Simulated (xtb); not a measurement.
# GFN2-xTB run of C3H8BP (SMILES C=CB(C)P)

What is the electronic atomisation energy of C3H8BP at GFN2-xTB? 

The calculation is run with xtb 6.7.1.

10 further runs of the same task are left out: 10 set aside as unsound or not needed.

### 1 The system as given

The species is C3H8BP (13 atoms), meant as a singlet with charge 0. SMILES: `C=CB(C)P`. The coordinates come from a GFN2-xTB relaxation. This is one conformer, not always the lowest.

Bond lengths: C1–C2 1.332 Å, C2–B3 1.549 Å, B3–C4 1.578 Å, B3–P5 1.890 Å, C1–H6 1.079 Å, C1–H7 1.078 Å, C2–H8 1.087 Å, C4–H9 1.089 Å, C4–H10 1.089 Å, C4–H11 1.091 Å, P5–H12 1.382 Å, P5–H13 1.383 Å. Some angles: C1–C2–B3 125.1°, C2–B3–C4 122.0°, C2–B3–P5 118.0°, C4–B3–P5 119.9°, C1–C2–H8 116.8°, B3–C2–H8 118.0°, C2–C1–H6 122.8°, C2–C1–H7 121.4°, B3–C4–H9 113.3°, B3–C4–H10 112.9°.

### 2 Energy and gradient at GFN2-xTB

Contents of coord:

```
$coord angs
    -1.7800500     0.7958600    -0.8113000  C
    -1.1945200     0.3267000     0.2893200  C
     0.2356900    -0.2649900     0.3551400  B
     0.9348700    -0.9060300    -0.9062000  C
     1.1091400    -0.2875900     2.0306300  P
    -2.7592100     1.2499300    -0.8040600  H
    -1.2862500     0.7619800    -1.7686500  H
    -1.7503200     0.4210300     1.2190800  H
     1.7903800    -1.5308500    -0.6534100  H
     0.2519600    -1.4981100    -1.5128600  H
     1.3075300    -0.1107600    -1.5536800  H
     2.3814800     0.0727200     1.6283800  H
     0.7593000     0.9701100     2.4875900  H
$end
```

Launch:

```sh
$ xtb coord --json --gfn 2 --uhf 0 --grad --parallel 1 > run.log
```

Log:

```text
* xtb version 6.7.1
[...]
          :  # basis functions                  34          :
[...]
          :  # electrons                        28          :
[...]
          :  Hamiltonian                  GFN2-xTB          :
[...]
          :  net charge                          0          :
          :  unpaired electrons                  0          :
[...]
   *** convergence criteria satisfied after 13 iterations ***
[...]
         ::                     SUMMARY                     ::
         :::::::::::::::::::::::::::::::::::::::::::::::::::::
         :: total energy             -14.188411823462 Eh    ::
         :: gradient norm              0.000649081158 Eh/a0 ::
         :: HOMO-LUMO gap              2.685728805485 eV    ::
         ::.................................................::
         :: SCC energy               -14.397179536106 Eh    ::
         :: -> isotropic ES            0.022927082662 Eh    ::
         :: -> anisotropic ES          0.003662068497 Eh    ::
         :: -> anisotropic XC          0.009398897359 Eh    ::
         :: -> dispersion             -0.007508711376 Eh    ::
         :: repulsion energy           0.208767712644 Eh    ::
         :: add. restraining           0.000000000000 Eh    ::
         :: total charge               0.000000000000 e     ::
         :::::::::::::::::::::::::::::::::::::::::::::::::::::
[...]
        14        2.0000           -0.3702485             -10.0750 (HOMO)
        15                         -0.2715498              -7.3892 (LUMO)
[...]
     #   Z          covCN         q      C6AA      α(0)
     1   6 C        2.835    -0.070    29.736     8.936
     2   6 C        2.825    -0.109    30.734     9.084
     3   5 B        2.758     0.254    17.570     7.013
     4   6 C        3.682    -0.188    24.428     7.078
     5  15 P        2.935    -0.201   169.526    23.393
     6   1 H        0.926     0.037     2.495     2.470
     7   1 H        0.926     0.039     2.458     2.452
     8   1 H        0.925     0.031     2.571     2.508
     9   1 H        0.925     0.034     2.527     2.486
    10   1 H        0.925     0.039     2.457     2.451
    11   1 H        0.924     0.050     2.326     2.385
    12   1 H        0.977     0.044     2.395     2.419
    13   1 H        0.977     0.040     2.444     2.443
[...]
     #   Z sym  total        # sym  WBO       # sym  WBO       # sym  WBO
 ---------------------------------------------------------------------------
     1   6 C    3.989 --     2 C    1.915     7 H    0.977     6 H    0.977
     2   6 C    3.969 --     1 C    1.915     3 B    1.064     8 H    0.960
     3   5 B    3.364 --     2 C    1.064     5 P    1.063     4 C    1.039
     4   6 C    3.977 --     3 B    1.039     9 H    0.979    10 H    0.972
                            11 H    0.950
     5  15 P    3.052 --     3 B    1.063    12 H    0.950    13 H    0.949
     6   1 H    0.998 --     1 C    0.977
     7   1 H    0.998 --     1 C    0.977
     8   1 H    0.999 --     2 C    0.960
     9   1 H    0.999 --     4 C    0.979
    10   1 H    0.998 --     4 C    0.972
    11   1 H    0.998 --     4 C    0.950
    12   1 H    0.998 --     5 P    0.950
[...]
molecular dipole:
                 x           y           z       tot (Debye)
 q only:       -0.038       0.157      -0.324
   full:       -0.072       0.382      -0.598       1.814
molecular quadrupole (traceless):
[...]
          | TOTAL ENERGY              -14.188411823462 Eh   |
          | GRADIENT NORM               0.000649081158 Eh/α |
          | HOMO-LUMO GAP               2.685728805485 eV   |
           -------------------------------------------------
[...]
```

Standard error:

```text
normal termination of xtb
```

Run time: 0.029 s. Hardware: 1 thread of Intel Xeon 6975P-C (Granite Rapids), shared host.

### 3 The B atom: a single-point energy at GFN2-xTB

Contents of start.xyz:

```xyz
1

B      0.00000000     0.00000000     0.00000000
```

Run the same way, it converges to -0.95244 Eh (log not shown).

### 4 The C atom: a single-point energy at GFN2-xTB

Contents of xcontrol:

```
$chrg 0
$spin 2
$end
```

Contents of coord:

```
$coord
      0.000000000000      0.000000000000      0.000000000000  c
$end
```

Run the same way, it converges to -1.79330 Eh (log not shown).

### 5 The H atom: the energy at GFN2-xTB

Contents of .CHRG:

```
0
```

Contents of .UHF:

```
1
```

Contents of coord:

```
$coord
      0.000000000000      0.000000000000      0.000000000000  h
$end
```

Run the same way, it converges to -0.39348 Eh (log not shown).

### 6 The P atom: a single-point energy at GFN2-xTB

.CHRG is that of step 5.

Contents of .UHF:

```
3
```

Contents of coord:

```
$coord
      0.000000000000      0.000000000000      0.000000000000  p
$end
```

Run the same way, it converges to -2.37418 Eh (log not shown).

### 7 Results

Level: GFN2-xTB.

```
                                quantity          value
                  molecule: total energy   -14.18841 Eh
                 molecule: dipole moment         1.81 D
                   molecule: HOMO energy      -10.07 eV
                   molecule: LUMO energy       -7.39 eV
                 molecule: HOMO–LUMO gap        2.69 eV
             molecule: dispersion energy  -19.71 kJ/mol
      molecule: largest force on an atom     0.020 eV/Å
molecule: mean polarisability (D4 model)     75.1 bohr³
                    B atom: total energy    -0.95244 Eh
                   B atom: dipole moment         0.00 D
     B atom: HOMO energy (partly filled)       -7.42 eV
                     B atom: LUMO energy       -7.42 eV
  B atom: mean polarisability (D4 model)     22.1 bohr³
                    C atom: total energy    -1.79330 Eh
                   C atom: dipole moment         0.00 D
     C atom: HOMO energy (partly filled)      -12.88 eV
                     C atom: LUMO energy      -12.88 eV
  C atom: mean polarisability (D4 model)     12.3 bohr³
                    H atom: total energy    -0.39348 Eh
                   H atom: dipole moment         0.00 D
     H atom: HOMO energy (partly filled)      -10.71 eV
  H atom: mean polarisability (D4 model)      5.0 bohr³
                    P atom: total energy    -2.37418 Eh
                   P atom: dipole moment         0.00 D
     P atom: HOMO energy (partly filled)       -9.77 eV
                     P atom: LUMO energy       -0.13 eV
           electronic atomisation energy      63.513 eV
```

**Reading.** The method runs without spin polarisation, so open shells lack the exchange term that lowers high spin: such energies come out too high. Taking the molecule apart into free atoms costs 63.51 eV (6128 kJ/mol), before zero-point energy and without spin-orbit coupling. Tight-binding and semi-empirical models aren't fitted to free atoms, so this value can be far from the true one. Mulliken charges (molecule) run from -0.20 on P5 to +0.25 on B3.
